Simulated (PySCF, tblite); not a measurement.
# Ge6H10O2, a cluster model of a defect (Ge 5-ring): infrared bands, NMR shifts and electronic excitations

Aim: the infrared bands, NMR shifts and electronic excitations of `[OH][Ge][O][GeH]1[GeH2][GeH2][GeH2][GeH2]1`. It is drawn as: twofold germanium.

Computed with tblite 0.8.0 and PySCF 2.14.0; each step states its level. No surroundings beyond the atoms listed, unless a continuum is named. Atoms count from 0, parts from 1.

### Step 1. Starting point

18 atoms, charge 0, multiplicity 1; geometry: distance geometry start.

### Step 2. Geometry optimisation with GFN2-xTB

What the job is given:

```
{"job": {"kind": "relax", "xc": "GFN2-xTB", "basis": "xTB"}, "charge": 0, "multiplicity": 1}
Ge    -0.482101     1.626031    -0.762141
Ge    -2.371932     0.661858     0.350505
Ge    -2.068916    -1.703026     0.378953
Ge     0.058704    -2.194412    -0.562930
Ge     1.176419    -0.064852    -0.461071
O      1.745667     0.057658     1.253107
Ge     3.370805     0.708778     1.279127
O      3.385066     2.136554     0.223166
H     -0.094235     2.948901    -0.095275
H     -0.764868     1.876937    -2.254451
H     -3.698560     0.988577    -0.346335
H     -2.306127     1.218935     1.818012
H     -3.148948    -2.427535    -0.417893
H     -2.037093    -2.134893     1.873951
H      0.896365    -3.185098     0.217425
H     -0.010300    -2.669484    -2.046447
H      2.339902     0.049618    -1.479771
H      4.102526     2.048539    -0.476144
```

With the program's defaults for keys left out, this is: GFN2-xTB geometry optimisation, gas phase.

Launch:

```
$ OMP_NUM_THREADS=1 python cluster_run.py task.json out
```

This one command runs all jobs of the session in turn.

What it wrote:

```text
step      E/eV     max force
  0    -678.26764    2.236
  1    -678.42086    1.165
  2    -678.50874    1.028
  3    -678.60660    0.805
  4    -678.65518    0.731
  5    -678.75975    0.848
  6    -678.80238    0.702
  7    -678.83685    0.402
  8    -678.86088    0.436
  9    -678.92055    0.564
 10    -678.96269    0.571
 11    -678.98777    0.485
 12    -678.99958    0.750
 13    -679.01740    0.354
 14    -679.02244    0.195
 15    -679.02991    0.286
 16    -679.03615    0.418
 17    -679.04630    0.483
 18    -679.05494    0.347
 19    -679.06150    0.168
 20    -679.06470    0.144
 21    -679.06746    0.140
 22    -679.07014    0.148
 23    -679.07299    0.185
 24    -679.07598    0.212
 25    -679.07897    0.152
 26    -679.08141    0.101
 27    -679.08322    0.094
 28    -679.08412    0.086
 29    -679.08550    0.099
 30    -679.08647    0.104
 31    -679.08753    0.113
 32    -679.08877    0.131
 33    -679.09061    0.154
 34    -679.09284    0.154
 35    -679.09474    0.110
 36    -679.09576    0.060
 37    -679.09626    0.056
 38    -679.09667    0.057
 39    -679.09725    0.064
 40    -679.09808    0.075
 41    -679.09902    0.073
 42    -679.09972    0.058
 43    -679.10008    0.039
 44    -679.10031    0.043
 45    -679.10054    0.040
 46    -679.10084    0.049
 47    -679.10120    0.059
 48    -679.10157    0.069
 49    -679.10194    0.096
 50    -679.10235    0.112
 51    -679.10283    0.112
 52    -679.10339    0.092
 53    -679.10403    0.078
 54    -679.10467    0.059
 55    -679.10521    0.044
 56    -679.10563    0.037
 57    -679.10599    0.046
 58    -679.10636    0.053
 59    -679.10680    0.061
 60    -679.10738    0.071
 61    -679.10811    0.070
 62    -679.10894    0.087
 63    -679.10979    0.192
 64    -679.11082    0.086
 65    -679.11239    0.067
 66    -679.11367    0.097
 67    -679.11488    0.115
 68    -679.11576    0.126
 69    -679.11704    0.084
 70    -679.11841    0.084
 71    -679.12204    0.141
 72    -679.12610    0.246
 73    -679.13037    0.267
 74    -679.13488    0.223
 75    -679.13873    0.158
 76    -679.14000    0.271
 77    -679.14380    0.230
 78    -679.14685    0.100
 79    -679.15132    0.081
 80    -679.15278    0.128
 81    -679.15442    0.186
 82    -679.15536    0.089
 83    -679.15821    0.103
 84    -679.16056    0.136
 85    -679.16294    0.122
 86    -679.16475    0.075
 87    -679.16597    0.093
 88    -679.16694    0.085
 89    -679.16857    0.077
 90    -679.17037    0.101
 91    -679.17229    0.126
 92    -679.17405    0.120
 93    -679.17578    0.107
 94    -679.17741    0.108
 95    -679.17889    0.091
 96    -679.18048    0.078
 97    -679.18237    0.081
 98    -679.18376    0.094
 99    -679.18534    0.123
100    -679.18655    0.118
101    -679.18756    0.114
102    -679.18856    0.087
103    -679.18982    0.116
104    -679.19131    0.095
105    -679.19267    0.109
106    -679.19393    0.094
107    -679.19529    0.094
108    -679.19668    0.096
109    -679.19797    0.098
110    -679.19894    0.099
111    -679.19971    0.059
112    -679.20048    0.088
113    -679.20157    0.099
114    -679.20281    0.101
115    -679.20408    0.123
116    -679.20515    0.110
117    -679.20624    0.109
118    -679.20751    0.125
119    -679.20920    0.117
120    -679.21112    0.120
121    -679.21289    0.099
122    -679.21400    0.092
123    -679.21575    0.114
124    -679.21794    0.124
125    -679.22089    0.120
126    -679.22379    0.122
127    -679.22621    0.141
128    -679.22790    0.145
129    -679.23172    0.307
130    -679.23620    0.112
131    -679.24108    0.125
132    -679.24496    0.151
133    -679.24891    0.140
134    -679.25623    0.150
135    -679.26255    0.207
136    -679.26663    0.250
137    -679.27253    0.216
138    -679.27690    0.141
139    -679.28120    0.161
140    -679.28382    0.144
141    -679.28644    0.099
142    -679.28837    0.082
143    -679.28987    0.095
144    -679.29116    0.117
145    -679.29273    0.131
146    -679.29488    0.116
147    -679.29722    0.114
148    -679.29902    0.098
149    -679.30018    0.076
150    -679.30115    0.087
151    -679.30235    0.090
152    -679.30441    0.109
153    -679.30591    0.079
154    -679.30711    0.080
155    -679.30804    0.064
156    -679.30900    0.092
157    -679.31001    0.088
158    -679.31095    0.072
159    -679.31163    0.066
160    -679.31204    0.052
161    -679.31231    0.054
162    -679.31254    0.037
163    -679.31279    0.037
164    -679.31302    0.035
165    -679.31323    0.037
166    -679.31339    0.030
167    -679.31354    0.027
168    -679.31366    0.026
169    -679.31379    0.027
170    -679.31389    0.028
171    -679.31398    0.023
172    -679.31406    0.025
173    -679.31416    0.032
174    -679.31429    0.036
175    -679.31444    0.033
176    -679.31458    0.031
177    -679.31471    0.027
178    -679.31483    0.024
179    -679.31494    0.028
180    -679.31504    0.027
181    -679.31514    0.020
182    -679.31522    0.022
183    -679.31530    0.021
184    -679.31538    0.023
185    -679.31546    0.025
186    -679.31554    0.024
187    -679.31562    0.024
188    -679.31569    0.022
189    -679.31576    0.021
190    -679.31582    0.021
191    -679.31587    0.018
192    -679.31592    0.016
193    -679.31595    0.016
194    -679.31599    0.016
195    -679.31602    0.018
196    -679.31605    0.020
197    -679.31610    0.021
198    -679.31615    0.023
199    -679.31619    0.016
200    -679.31622    0.018
201    -679.31622    0.018
202    -679.31699    0.013
203    -679.31704    0.006
```

Step by step:

```csv
step,energy from step 0 (eV),largest force (eV/Å)
0,0.0000,2.2365
8,-0.5932,0.4367
16,-0.7685,0.4182
24,-0.8083,0.2115
32,-0.8211,0.1311
40,-0.8304,0.0747
48,-0.8339,0.0691
56,-0.8380,0.0375
64,-0.8432,0.0854
72,-0.8585,0.2461
80,-0.8851,0.1277
88,-0.8993,0.0849
96,-0.9128,0.0780
104,-0.9237,0.0950
112,-0.9328,0.0884
120,-0.9435,0.1202
128,-0.9603,0.1457
136,-0.9990,0.2497
144,-1.0235,0.1170
152,-1.0368,0.1090
160,-1.0444,0.0518
168,-1.0460,0.0260
176,-1.0469,0.0313
184,-1.0477,0.0232
192,-1.0483,0.0161
200,-1.0486,0.0182
203,-1.0494,0.0062
```

Close pairs (by a distance rule), those that changed most:

```csv
bond,before (Å),after (Å),change (Å)
Ge6–O7,1.776,1.841,+0.065
Ge0–Ge1,2.396,2.452,+0.056
Ge1–Ge2,2.384,2.436,+0.051
O7–H17,1.006,0.956,-0.049
Ge0–Ge4,2.388,2.434,+0.046
Ge1–H11,1.571,1.525,-0.046
Ge2–Ge3,2.378,2.423,+0.044
Ge3–H15,1.559,1.520,-0.039
```

### Step 3. Harmonic vibrations: GFN2-xTB

What the job is given:

```
{"job": {"kind": "ir", "xc": "GFN2-xTB", "basis": "xTB"}, "charge": 0, "multiplicity": 1}
Ge     0.119852     1.569498     0.023858
Ge    -2.230465     0.874887     0.091217
Ge    -2.242129    -1.540055     0.408897
Ge     0.015288    -2.353264     0.074731
Ge     1.155148    -0.440165    -0.877480
O      2.929293    -0.367934    -0.595007
Ge     4.014083     0.857846    -0.015816
O      2.729605     2.157463     0.206192
H      0.338160     1.900289     1.493828
H      0.130792     2.931217    -0.653635
H     -3.111863     1.051042    -1.139385
H     -3.187368     1.402652     1.155511
H     -3.112748    -2.381985    -0.512400
H     -2.670890    -2.091306     1.761911
H      0.790308    -2.759379     1.318342
H      0.249946    -3.545352    -0.839147
H      1.115083    -0.295967    -2.416970
H      2.967904     3.030515     0.515352
```

Method: GFN2-xTB harmonic vibrations, gas phase.

What it wrote:

```text
mode    cm-1     km/mol
  1      17.3      0.08
  2      31.3      0.42
  3      43.0      0.34
  4      58.4      0.82
  5      80.6      0.70
  6      85.6      1.17
  7      96.4      1.10
  8     133.4     11.25
  9     143.9     14.34
 10     154.7     10.43
 11     204.4      3.08
 12     218.4     13.57
 13     224.5     23.67
 14     229.0      3.35
 15     247.3     12.16
 16     253.2      1.74
 17     258.8      3.25
 18     263.3      1.04
 19     273.2      1.84
 20     308.4     10.30
 21     388.7     54.15
 22     396.7     88.96
 23     421.5     49.80
 24     489.8     27.56
 25     535.9     52.85
 26     577.1    980.93
 27     589.7    817.70
 28     599.2     90.36
 29     613.5     83.98
 30     619.3    164.03
 31     630.8    241.97
 32     673.4     29.45
 33     693.1     61.47
 34     702.8    288.28
 35     819.7    300.15
 36     838.1    274.77
 37     851.2    388.81
 38     861.2    403.06
 39    1645.9    463.30
 40    1749.3    339.46
 41    1776.7    769.38
 42    1785.6    639.65
 43    1797.7    264.61
 44    1841.4    109.45
 45    1856.1    121.92
 46    1863.4    266.98
 47    1890.1   2032.87
 48    3635.1     22.21
```

Hardware: 1 thread of AMD EPYC, shared host.

The strongest bands and the atoms that carry them:

```csv
cm⁻¹,km/mol,atoms
577,980.9,"H16 33 %, O5 23 %, H14 13 %"
590,817.7,"H15 26 %, H16 22 %, H12 13 %, H10 13 %"
1646,463.3,H16 96 %
1777,769.4,"H8 29 %, H9 26 %, H13 11 %"
1786,639.6,"H11 31 %, H10 17 %, H15 14 %, H14 13 %"
1890,2032.9,"H14 21 %, H12 18 %, H15 17 %, H13 16 %"
```

### Step 4. Shielding tensors: PBE0/pcSseg-1

Settings changed since step 3:

```diff
@@ -1,2 +1,2 @@
-{"job": {"kind": "ir", "xc": "GFN2-xTB", "basis": "xTB"}, "charge": 0, "multiplicity": 1}
+{"job": {"kind": "nmr", "xc": "PBE0", "basis": "pcSseg-1"}, "charge": 0, "multiplicity": 1}
 Ge     0.119852     1.569498     0.023858
```

Method: GIAO PBE0/pcSseg-1 NMR shielding, non-relativistic, gas phase.

What it wrote:

```text
coarse grid: 79576 points
cycle   1  E = -12615.1161011724  dE = -3.292e+00  |g| = 2.274e+00  |ddm| = 4.606e+00
cycle   2  E = -12613.9749417730  dE =  1.141e+00  |g| = 3.147e+00  |ddm| = 3.024e+00
cycle   3  E = -12615.3894984013  dE = -1.415e+00  |g| = 9.003e-01  |ddm| = 2.656e+00
cycle   4  E = -12615.5393905489  dE = -1.499e-01  |g| = 1.587e-01  |ddm| = 6.882e-01
cycle   5  E = -12615.5401467442  dE = -7.562e-04  |g| = 1.133e-01  |ddm| = 1.816e-01
cycle   6  E = -12615.5425910221  dE = -2.444e-03  |g| = 2.309e-02  |ddm| = 8.948e-02
cycle   7  E = -12615.5426675285  dE = -7.651e-05  |g| = 5.901e-03  |ddm| = 2.043e-02
cycle   8  E = -12615.5426763520  dE = -8.824e-06  |g| = 1.117e-03  |ddm| = 7.201e-03
final grid: 154368 points
cycle   9  E = -12615.5426575120  dE =  1.920e-07  |g| = 1.657e-03  |ddm| = 3.503e-03
cycle  10  E = -12615.5426564868  dE =  1.025e-06  |g| = 2.843e-03  |ddm| = 3.722e-03
cycle  11  E = -12615.5426580880  dE = -1.601e-06  |g| = 4.613e-04  |ddm| = 2.231e-03
cycle  12  E = -12615.5426581324  dE = -4.441e-08  |g| = 5.676e-05  |ddm| = 4.227e-04
cycle  13  E = -12615.5426581328  dE = -3.638e-10  |g| = 9.964e-06  |ddm| = 4.008e-05
converged SCF energy = -12615.5426581328

GIAO shielding tensors (ppm)
atom      isotropic    diamagn.    paramagn.     s11        s22        s33       span
  0 Ge    1689.964    2755.420   -1065.455   1618.710   1712.583   1738.601    119.891
  1 Ge    1722.431    2753.742   -1031.311   1674.004   1722.293   1770.998     96.994
  2 Ge    1702.876    2753.323   -1050.448   1656.312   1685.519   1766.797    110.484
  3 Ge    1692.387    2755.204   -1062.817   1623.099   1716.517   1737.546    114.447
  4 Ge    1379.348    2755.490   -1376.142   1145.456   1366.116   1626.471    481.016
  5 O      141.546     407.805    -266.260    -95.477    221.939    298.175    393.652
  6 Ge    1174.046    2752.465   -1578.419    688.560   1274.709   1558.869    870.309
  7 O       82.576     394.247    -311.671   -215.166    196.339    266.556    481.722
  8 H       27.387      30.228      -2.841     19.502     24.616     38.042     18.541
  9 H       27.256      29.605      -2.349     19.035     23.290     39.444     20.409
 10 H       28.357      28.798      -0.441     21.013     22.541     41.516     20.502
 11 H       28.086      28.558      -0.471     20.461     22.088     41.710     21.249
 12 H       28.061      28.379      -0.318     20.390     22.119     41.674     21.283
 13 H       28.013      28.374      -0.360     20.487     22.021     41.533     21.046
 14 H       28.071      29.035      -0.964     21.094     22.481     40.637     19.543
 15 H       27.871      28.690      -0.819     20.512     21.709     41.393     20.881
 16 H       25.461      28.642      -3.180     18.469     21.833     36.082     17.613
 17 H       25.564      30.873      -5.309     21.905     23.408     31.379      9.474
```

Run time: 6.9 min. Hardware: 1 thread of AMD EPYC, shared host; peak memory 2.2 GiB.

The references, computed at this level on geometries of the same kind, shield at (ppm): 1H TMS 31.72, 17O H2O 336.1, 73Ge GeMe4 1331. Their shielding less the atom's gives the shift. The references are single molecules in the gas phase, so shifts against H2O, NH3, PH3, H3PO4 or CFCl3 are not on the usual liquid scales and can be off by tens of ppm.

```csv
atoms,environment,σ (ppm),δ (ppm)
H16,"hydrogen on a germanium bonded to 2 Ge, O",25.46,6.26
H17,hydrogen on an oxygen bonded to Ge,25.56,6.15
H9,hydrogen on a germanium bonded to 2 Ge,27.26,4.46
H8,hydrogen on a germanium bonded to 2 Ge,27.39,4.33
H15,hydrogen on a germanium bonded to 2 Ge,27.87,3.85
H13,hydrogen on a germanium bonded to 2 Ge,28.01,3.70
H12,hydrogen on a germanium bonded to 2 Ge,28.06,3.66
H14,hydrogen on a germanium bonded to 2 Ge,28.07,3.65
H11,hydrogen on a germanium bonded to 2 Ge,28.09,3.63
H10,hydrogen on a germanium bonded to 2 Ge,28.36,3.36
Ge6,germanium bonded to 2 O,1174,157
Ge4,"germanium bonded to 2 Ge, O, H",1379,-48
Ge0,"germanium bonded to 2 Ge, 2 H",1690,-359
Ge3,"germanium bonded to 2 Ge, 2 H",1692,-361
Ge2,"germanium bonded to 2 Ge, 2 H",1703,-372
Ge1,"germanium bonded to 2 Ge, 2 H",1722,-391
O7,"oxygen bonded to Ge, H",82.6,253.5
O5,oxygen bonded to 2 Ge,141.5,194.5
```

The run also stored atomic charges by several schemes (e):

```csv
atoms,Mulliken,IAO,Hirshfeld,ESP fit
Ge0,-0.04,0.14,0.13,0.14
Ge1,-0.07,0.06,0.11,0.02
Ge2,-0.06,0.10,0.13,0.08
Ge3,-0.07,0.09,0.14,-0.01
Ge4,0.49,0.49,0.24,0.24
O5,-0.90,-0.76,-0.34,-0.28
Ge6,0.88,0.79,0.39,0.18
O7,-0.66,-0.74,-0.30,-0.26
```

Mayer bond orders: Ge0–Ge1 0.86, Ge1–Ge2 0.90, Ge2–Ge3 0.89, Ge3–Ge4 0.90, Ge4–O5 0.70, O5–Ge6 0.96, Ge6–O7 0.81, Ge4–Ge0 0.88.

Ring of atoms Ge0, Ge1, Ge2, Ge3, Ge4: NICS(0) -2.5, NICS(1) -2.5, NICS(1)zz 5.9 ppm (means of both faces).

[end of part 1 of 2]
